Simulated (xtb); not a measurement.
# CH6S2Si (SMILES C[SiH](S)S): GFN-FF

What is the energy change on altering one bond length of CH6S2Si at GFN-FF? 

Program for the calculation: xtb 6.7.1.

4 further runs of the same task are left out: 1 that didn't finish, 3 set aside as unsound or not needed.

**1. The molecule**

CH6S2Si has 10 atoms, charge 0, and is taken as a singlet. SMILES: `C[SiH](S)S`. Geometry: optimised at GFN2-xTB. This is one conformer, not always the lowest.

Bond lengths: C1–Si2 1.890 Å, Si2–S3 2.161 Å, Si2–S4 2.162 Å, C1–H5 1.086 Å, C1–H6 1.088 Å, C1–H7 1.086 Å, Si2–H8 1.452 Å, S3–H9 1.324 Å, S4–H10 1.325 Å. Some angles: C1–Si2–S3 106.3°, C1–Si2–S4 111.8°, S3–Si2–S4 110.2°, C1–Si2–H8 115.7°, S3–Si2–H8 109.6°, S4–Si2–H8 103.3°, Si2–C1–H5 110.5°, Si2–C1–H6 111.5°, Si2–C1–H7 111.0°, Si2–S3–H9 96.7°.

**2. Energy and forces at GFN-FF**

File .CHRG:

```
0
```

File .UHF:

```
0
```

File mol.xyz:

```xyz
10
CH6S2Si
C     -1.10820000     0.72153000    -0.67856000
Si     0.02324000    -0.61829000     0.02542000
S      0.10727000    -0.28032000     2.15803000
S      2.00831000    -0.51967000    -0.82499000
H     -2.09890000     0.65068000    -0.24049000
H     -0.72573000     1.71779000    -0.46740000
H     -1.20663000     0.62182000    -1.75536000
H     -0.38425000    -1.98760000    -0.23600000
H      1.16111000    -1.04636000     2.39326000
H      2.30698000     0.68931000    -0.37111000
```

Command:

```console
$ xtb mol.xyz --gff --grad | tee out.txt
```

The log of the run:

```text
* xtb version 6.7.1
   ID    Z sym.   atoms
    1    6 C      1
    2   14 Si     2
    3   16 S      3, 4
    4    1 H      5-10

           -------------------------------------------------
          |                Calculation Setup                |
           -------------------------------------------------

          program call               : xtb mol.xyz --gff --grad
          coordinate file            : mol.xyz
          omp threads                :                     1

          charge from .CHRG file: 0

          ==================== Thresholds ====================
          CN  :   150.00000
          rep :   500.00000
          disp:  2500.00000
          HB1 :   250.00000
          HB2 :   450.00000

          Pauling EN used:
          Z : 1  EN :  2.20
          Z : 6  EN :  2.55
          Z :14  EN :  1.90
          Z :16  EN :  2.58
          electric field strengths (au): 0.000

           -------------------------------------------------
          |           Force Field Initialization            |
           -------------------------------------------------

          distances ...
          ----------------------------------------
          generating topology and atomic info file ...
          pair mat ...
          computing topology distances matrix with Floyd-Warshall algo ...
          making topology EEQ charges ...
          #fragments for EEQ constrain: 1
          ----------------------------------------
          generating topology and atomic info file ...
          pair mat ...
          computing topology distances matrix with Floyd-Warshall algo ...
          making topology EEQ charges ...
          #fragments for EEQ constrain: 1
          rings ...
          # BATM   44
          # H in HB   3

  atom   neighbors  erfCN metchar sp-hybrid imet pi  qest     coordinates
    1  C       4    3.48   0.00         3    0    0  -0.078   -2.094194    1.363494   -1.282293
    2  Si      4    3.47   0.02         3    0    0   0.149    0.043917   -1.168399    0.048037
    3  S       2    1.91   0.00         3    0    0  -0.164    0.202711   -0.529728    4.078086
    4  S       2    1.91   0.00         3    0    0  -0.164    3.795156   -0.982034   -1.559005
    5  H       1    0.97   0.00         0    0    0   0.038   -3.966346    1.229607   -0.454460
    6  H       1    0.97   0.00         0    0    0   0.038   -1.371431    3.246153   -0.883258
    7  H       1    0.97   0.00         0    0    0   0.038   -2.280200    1.175069   -3.317150
    8  H       1    0.96   0.01         0    0    0   0.003   -0.726127   -3.756020   -0.445975
    9  H       1    0.98   0.00         0    0    0   0.070    2.194180   -1.977334    4.522606
   10  H       1    0.98   0.00         0    0    0   0.070    4.359560    1.302607   -0.701296

          #atoms :   10
          #bonds :   9
          #angl  :   14
          #tors  :   15
          #nmol  :   1
          #optfrag :   1
           -------------------------------------------------
          |                   G F N - F F                   |
          |          A general generic force-field          |
          |                  Version 1.0.3                  |
           -------------------------------------------------
          Number of HB bonds (bound hydrogen)     7
          Number of HB bonds (unbound hydrogen)   2
          Number of XB bonds                      0

 E+G (total)                   0 d,  0 h,  0 min,  0.000 sec
 distance/D3 list               ...        0 min,  0.000 sec (  1.228%)
 non bonded repulsion           ...        0 min,  0.000 sec (  7.514%)
 dCN                            ...        0 min,  0.000 sec (  3.863%)
 EEQ energy and q               ...        0 min,  0.000 sec ( 15.855%)
 D3                             ...        0 min,  0.000 sec ( 10.064%)
 EEQ gradient                   ...        0 min,  0.000 sec (  2.966%)
 bonds                          ...        0 min,  0.000 sec (  8.655%)
 bend and torsion               ...        0 min,  0.000 sec ( 14.179%)
 bonded ATM                     ...        0 min,  0.000 sec (  3.962%)
 HB/XB (incl list setup)        ...        0 min,  0.000 sec ( 22.671%)

         :::::::::::::::::::::::::::::::::::::::::::::::::::::
         ::                     SUMMARY                     ::
         :::::::::::::::::::::::::::::::::::::::::::::::::::::
         :: total energy              -1.071631919171 Eh    ::
         :: gradient norm              0.020788305869 Eh/a0 ::
         ::.................................................::
         :: bond energy               -1.111594198385 Eh    ::
         :: angle energy               0.011546824672 Eh    ::
         :: torsion energy             0.000044013336 Eh    ::
         :: repulsion energy           0.048317690996 Eh    ::
         :: electrostat energy        -0.013882788985 Eh    ::
         :: dispersion energy         -0.005919002426 Eh    ::
         :: HB energy                 -0.000000523656 Eh    ::
         :: XB energy                  0.000000000000 Eh    ::
         :: bonded atm energy         -0.000143934721 Eh    ::
         :: external energy            0.000000000000 Eh    ::
         :: add. restraining           0.000000000000 Eh    ::
         :: total charge               0.000000000000 e     ::
         :::::::::::::::::::::::::::::::::::::::::::::::::::::

           -------------------------------------------------
          |                Property Printout                |
           -------------------------------------------------

molecular dipole:
                 x           y           z       tot (Debye)
 q only:       -0.351       0.154      -0.235       1.143

           -------------------------------------------------
          | TOTAL ENERGY               -1.071631919171 Eh   |
          | GRADIENT NORM               0.020788305869 Eh/α |
           -------------------------------------------------
########################################################################
[WARNING] Runtime exception occurred
-1- gfnff_setup: Could not read topology file.
########################################################################

------------------------------------------------------------------------
------------------------------------------------------------------------
 total:
 * wall-time:     0 d,  0 h,  0 min,  0.002 sec
 *  cpu-time:     0 d,  0 h,  0 min,  0.002 sec
 * ratio c/w:     1.000 speedup
 SCF:
 * wall-time:     0 d,  0 h,  0 min,  0.000 sec
 *  cpu-time:     0 d,  0 h,  0 min,  0.000 sec
 * ratio c/w:     0.999 speedup
```

Standard error:

```text
normal termination of xtb
```

Wall time 0.013 s (1 thread of Arm Neoverse V2, shared host).

**3. The distorted shape, same level**

File coord:

```
$coord angs
    -1.2568180     0.7109020    -0.6128440  C
    -0.1253780    -0.6289180     0.0911360  Si
    -0.0413480    -0.2909480     2.2237460  S
     1.8596920    -0.5302980    -0.7592740  S
    -2.0989000     0.6506800    -0.2404900  H
    -0.8743480     1.7071620    -0.4016840  H
    -1.3552480     0.6111920    -1.6896440  H
    -0.5328680    -1.9982280    -0.1702840  H
     1.0124920    -1.0569880     2.4589760  H
     2.1583620     0.6786820    -0.3053940  H
$end
```

Command:

```console
$ xtb coord --gff --norestart --wbo --grad > run.log 2> xtb.err
```

The log of the run:

```text
* xtb version 6.7.1
   ID    Z sym.   atoms
    1    6 C      1
    2   14 Si     2
    3   16 S      3, 4
    4    1 H      5-10

           -------------------------------------------------
          |                Calculation Setup                |
           -------------------------------------------------

          program call               : xtb coord --gff --norestart --wbo --grad
          coordinate file            : coord
          omp threads                :                     1

          ==================== Thresholds ====================
          CN  :   150.00000
          rep :   500.00000
          disp:  2500.00000
          HB1 :   250.00000
          HB2 :   450.00000

          Pauling EN used:
          Z : 1  EN :  2.20
          Z : 6  EN :  2.55
          Z :14  EN :  1.90
          Z :16  EN :  2.58
          electric field strengths (au): 0.000

           -------------------------------------------------
          |           Force Field Initialization            |
           -------------------------------------------------

          distances ...
          ----------------------------------------
          generating topology and atomic info file ...
          pair mat ...
          computing topology distances matrix with Floyd-Warshall algo ...
          making topology EEQ charges ...
          #fragments for EEQ constrain: 1
          ----------------------------------------
          generating topology and atomic info file ...
          pair mat ...
          computing topology distances matrix with Floyd-Warshall algo ...
          making topology EEQ charges ...
          #fragments for EEQ constrain: 1
          rings ...
          # BATM   44
          # H in HB   3

  atom   neighbors  erfCN metchar sp-hybrid imet pi  qest     coordinates
    1  C       4    3.48   0.00         3    0    0  -0.078   -2.375042    1.343410   -1.158107
    2  Si      4    3.47   0.02         3    0    0   0.149   -0.236930   -1.188483    0.172222
    3  S       2    1.91   0.00         3    0    0  -0.164   -0.078136   -0.549812    4.202271
    4  S       2    1.91   0.00         3    0    0  -0.164    3.514309   -1.002118   -1.434820
    5  H       1    0.98   0.00         0    0    0   0.038   -3.966346    1.229607   -0.454460
    6  H       1    0.97   0.00         0    0    0   0.038   -1.652278    3.226069   -0.759073
    7  H       1    0.97   0.00         0    0    0   0.038   -2.561048    1.154985   -3.192964
    8  H       1    0.96   0.01         0    0    0   0.003   -1.006975   -3.776104   -0.321790
    9  H       1    0.98   0.00         0    0    0   0.070    1.913333   -1.997418    4.646791
   10  H       1    0.98   0.00         0    0    0   0.070    4.078713    1.282523   -0.577111

          #atoms :   10
          #bonds :   9
          #angl  :   14
          #tors  :   15
          #nmol  :   1
          #optfrag :   1
           -------------------------------------------------
          |                   G F N - F F                   |
          |          A general generic force-field          |
          |                  Version 1.0.3                  |
           -------------------------------------------------
          Number of HB bonds (bound hydrogen)     7
          Number of HB bonds (unbound hydrogen)   2
          Number of XB bonds                      0

 E+G (total)                   0 d,  0 h,  0 min,  0.000 sec
 distance/D3 list               ...        0 min,  0.000 sec (  1.215%)
 non bonded repulsion           ...        0 min,  0.000 sec (  6.294%)
 dCN                            ...        0 min,  0.000 sec (  4.107%)
 EEQ energy and q               ...        0 min,  0.000 sec ( 16.777%)
 D3                             ...        0 min,  0.000 sec (  9.089%)
 EEQ gradient                   ...        0 min,  0.000 sec (  2.753%)
 bonds                          ...        0 min,  0.000 sec (  9.164%)
 bend and torsion               ...        0 min,  0.000 sec ( 14.579%)
 bonded ATM                     ...        0 min,  0.000 sec (  4.242%)
 HB/XB (incl list setup)        ...        0 min,  0.000 sec ( 22.375%)

         :::::::::::::::::::::::::::::::::::::::::::::::::::::
         ::                     SUMMARY                     ::
         :::::::::::::::::::::::::::::::::::::::::::::::::::::
         :: total energy              -1.051048942641 Eh    ::
         :: gradient norm              0.221260497575 Eh/a0 ::
         ::.................................................::
         :: bond energy               -1.113994336712 Eh    ::
         :: angle energy               0.011554462088 Eh    ::
         :: torsion energy             0.000044040140 Eh    ::
         :: repulsion energy           0.071550411802 Eh    ::
         :: electrostat energy        -0.014117397110 Eh    ::
         :: dispersion energy         -0.005934841801 Eh    ::
         :: HB energy                 -0.000000523656 Eh    ::
         :: XB energy                  0.000000000000 Eh    ::
         :: bonded atm energy         -0.000150757391 Eh    ::
         :: external energy            0.000000000000 Eh    ::
         :: add. restraining           0.000000000000 Eh    ::
         :: total charge              -0.000000000000 e     ::
         :::::::::::::::::::::::::::::::::::::::::::::::::::::

           -------------------------------------------------
          |                Property Printout                |
           -------------------------------------------------

molecular dipole:
                 x           y           z       tot (Debye)
 q only:       -0.358       0.157      -0.238       1.163

           -------------------------------------------------
          | TOTAL ENERGY               -1.051048942641 Eh   |
          | GRADIENT NORM               0.221260497575 Eh/α |
           -------------------------------------------------

------------------------------------------------------------------------
------------------------------------------------------------------------
 total:
 * wall-time:     0 d,  0 h,  0 min,  0.002 sec
 *  cpu-time:     0 d,  0 h,  0 min,  0.002 sec
 * ratio c/w:     1.000 speedup
 SCF:
 * wall-time:     0 d,  0 h,  0 min,  0.000 sec
 *  cpu-time:     0 d,  0 h,  0 min,  0.000 sec
 * ratio c/w:     0.997 speedup
```

Standard error:

```text
normal termination of xtb
```

Wall time 0.013 s (1 thread of Arm Neoverse V2, shared host).

**4. Summary of results**

Level: GFN-FF.

```
                                                         quantity          value
                      first shape: steric energy (arbitrary zero)    -1.07163 Eh
                 first shape: dipole moment (from atomic charges)         1.14 D
                                   first shape: dispersion energy  -15.54 kJ/mol
                            first shape: largest force on an atom     0.723 eV/Å
                  distorted shape: steric energy (arbitrary zero)    -1.05105 Eh
             distorted shape: dipole moment (from atomic charges)         1.16 D
                               distorted shape: dispersion energy  -15.58 kJ/mol
                        distorted shape: largest force on an atom     8.089 eV/Å
energy change with the C1–H5 bond shortened from 1.086 to 0.923 Å       0.560 eV
```

What this shows: With the C1–H5 bond shortened from 1.086 to 0.923 Å the energy rises by 0.56 eV (12.9 kcal/mol). The first shape isn't relaxed at this level, so the change isn't measured from a minimum. The largest force (first shape) is 0.72 eV/Å: the shape isn't a stationary point for this species at this level.
